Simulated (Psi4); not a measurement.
# PBE/def2-TZVPD (core potential, sweep point 3) run of AgCl (silver chloride)

What is the vertical singlet–triplet gap of AgCl (silver chloride) at PBE/def2-TZVPD (core potential, sweep point 3)? 

Program for the calculation: Psi4 1.11.

4 further runs of the same task are left out: 4 set aside as unsound or not needed.

## (1) The system as given

The species is AgCl (2 atoms), meant as a singlet with charge 0. As SMILES, `[Cl][Ag]`. Geometry: relaxed at PBE0-D4/def2-TZVP.

Bond lengths: Cl1–Ag2 2.286 Å.

## (2) A single-point energy at PBE/def2-TZVPD (core potential, sweep point 3)

File calc.py:

```python
import psi4

psi4.set_memory('1600 MB')
psi4.set_num_threads(1)
psi4.set_output_file('psi4.out', False)

geom = psi4.geometry("""
0 1
Cl     0.987600    -0.377500     0.491000
Ag    -0.958100     0.317400    -0.487000
units angstrom
symmetry c1
""")

psi4.set_options({
    'basis': 'def2-TZVPD',
    'puream': True,
    'scf_type': 'pk',
    'dft_radial_points': 35,
    'dft_spherical_points': 110,
})

E, wfn = psi4.energy("PBE", return_wfn=True)
print('E =', round(E, 9))
```

Run with:

```sh
$ python calc.py
```

psi4.out (excerpt; [...] marks lines left out):

```text
[...]
    !!!  WARNING: ECP capability is in beta. Please check occupations closely.  !!!
[...]
  Running in c1 symmetry.
[...]
  Nuclear repulsion =   74.774855593953035
[...]
  Multiplicity = 1
[...]
  Nalpha       = 18
  Nbeta        = 18
[...]
    Number of basis functions: 86
[...]
   @RKS iter   1:  -606.93560700886701   -2.41747e-01   6.07836e-03 ADIIS/DIIS
[...]
   @RKS iter  10:  -607.05982559921097   -1.65907e-08   7.33610e-08 DIIS
[...]
    Orbital Energies [Eh]
    ---------------------
    Doubly Occupied:
       1A   -100.617788     2A     -9.128642     3A     -6.949738
       4A     -6.942552     5A     -6.942552     6A     -3.606759
       7A     -2.241243     8A     -2.235008     9A     -2.235008
      10A     -0.688724    11A     -0.352649    12A     -0.324744
      13A     -0.324744    14A     -0.308642    15A     -0.308492
      16A     -0.255596    17A     -0.235203    18A     -0.235203
[...]
  @RKS Final Energy:  -607.05982559921097
   => Energetics <=
    Nuclear Repulsion Energy =             74.7748555939530348
    One-Electron Energy =               -1046.0790470513206856
    Two-Electron Energy =                 406.4592678913337522
    DFT Exchange-Correlation Energy =     -42.2149020331771041
    Empirical Dispersion Energy =           0.0000000000000000
    VV10 Nonlocal Energy =                  0.0000000000000000
    Total Energy =                       -607.0598255992109671
[...]
 Multipole Moments:
 ------------------------------------------------------------------------------------
     Multipole            Electronic (a.u.)      Nuclear  (a.u.)        Total (a.u.)
 ------------------------------------------------------------------------------------
 L = 1.  Multiply by 2.5417464519 to convert [e a0] to [Debye]
 Dipole X            :          0.0000014           -0.0000000            0.0000014
 Dipole Y            :         -0.0000011            0.0000000           -0.0000011
 Dipole Z            :        -37.1050623           35.1047150           -2.0003473
 Magnitude           :                                                    2.0003473
[...]
```

Standard output:

```text
E = -607.059825599
```

It took 2.6 s on 1 thread of Intel Xeon 6975P-C (Granite Rapids), shared host; peak memory 0.34 GiB.

## (3) The triplet at the same level

File calc.py:

```python
import psi4

psi4.set_memory('1600 MB')
psi4.set_num_threads(1)
psi4.core.set_output_file('agcl.out', False)

geom = psi4.geometry("""
0 3
Cl     0.987600    -0.377500     0.491000
Ag    -0.958100     0.317400    -0.487000
units angstrom
symmetry c1
""")

psi4.set_options({
    'reference': 'uks',
    'puream': True,
    'scf_type': 'pk',
    'dft_radial_points': 35,
    'dft_spherical_points': 110,
    'maxiter': 150,
})

e = psi4.energy('pbe/def2-TZVPD', molecule=geom)
print('E =', round(e, 9))
```

Run with:

```sh
$ python calc.py
```

agcl.out (excerpt; [...] marks lines left out):

```text
[...]
    !!!  WARNING: ECP capability is in beta. Please check occupations closely.  !!!
[...]
  Running in c1 symmetry.
[...]
  Nuclear repulsion =   74.774855593953035
[...]
  Multiplicity = 3
[...]
  Nalpha       = 19
  Nbeta        = 17
[...]
    Number of basis functions: 86
[...]
   @UKS iter   1:  -606.75446799240888   -6.06081e-02   7.96360e-03 ADIIS/DIIS
[...]
   @UKS iter  27:  -606.95734193017040   -4.27065e-09   3.43807e-07 DIIS
[...]
   @S^2 Observed:                2.002364507E+00
[...]
    Orbital Energies [Eh]
    ---------------------
    Alpha Occupied:
       1A   -100.692750     2A     -9.203281     3A     -7.029240
       4A     -7.017127     5A     -7.014938     6A     -3.654919
       7A     -2.299638     8A     -2.277316     9A     -2.272790
      10A     -0.767758    11A     -0.414147    12A     -0.371529
      13A     -0.364824    14A     -0.343572    15A     -0.343408
      16A     -0.320746    17A     -0.299973    18A     -0.294777
      19A     -0.168434
    Alpha Virtual:
      20A     -0.042890    21A     -0.040611    22A     -0.007366
      23A      0.040480    24A      0.049174    25A      0.051121
[...]
  @UKS Final Energy:  -606.95734193017040
   => Energetics <=
    Nuclear Repulsion Energy =             74.7748555939530348
    One-Electron Energy =               -1044.2122953570756181
    Two-Electron Energy =                 404.5947279152265992
    DFT Exchange-Correlation Energy =     -42.1146300822743953
    Empirical Dispersion Energy =           0.0000000000000000
    VV10 Nonlocal Energy =                  0.0000000000000000
    Total Energy =                       -606.9573419301704007
[...]
 Multipole Moments:
 ------------------------------------------------------------------------------------
     Multipole            Electronic (a.u.)      Nuclear  (a.u.)        Total (a.u.)
 ------------------------------------------------------------------------------------
 L = 1.  Multiply by 2.5417464519 to convert [e a0] to [Debye]
 Dipole X            :          0.0088722           -0.0000000            0.0088722
 Dipole Y            :         -0.0035932            0.0000000           -0.0035932
 Dipole Z            :        -35.1669508           35.1047150           -0.0622358
 Magnitude           :                                                    0.0629676
[...]
```

On the terminal:

```text
E = -606.95734193
```

Run time: 3.9 s. Hardware: 1 thread of Intel Xeon 6975P-C (Granite Rapids), shared host; peak memory 0.33 GiB.

## (4) Outcome

At PBE/def2-TZVPD (core potential, sweep point 3):

| quantity | value |
| --- | --- |
| singlet: total energy | -607.05983 Eh |
| singlet: dipole moment | 5.08 D |
| singlet: HOMO energy | -6.40 eV |
| singlet: LUMO energy | -4.13 eV |
| singlet: HOMO–LUMO gap | 2.27 eV |
| triplet: total energy | -606.95734 Eh |
| triplet: dipole moment | 0.16 D |
| triplet: HOMO energy (highest over α and β) | -4.58 eV |
| triplet: ⟨S²⟩ | 2.002 |
| vertical energy of the triplet above the singlet | 2.789 eV |

What this shows: At this shape the triplet lies 2.79 eV (269 kJ/mol) above the singlet.
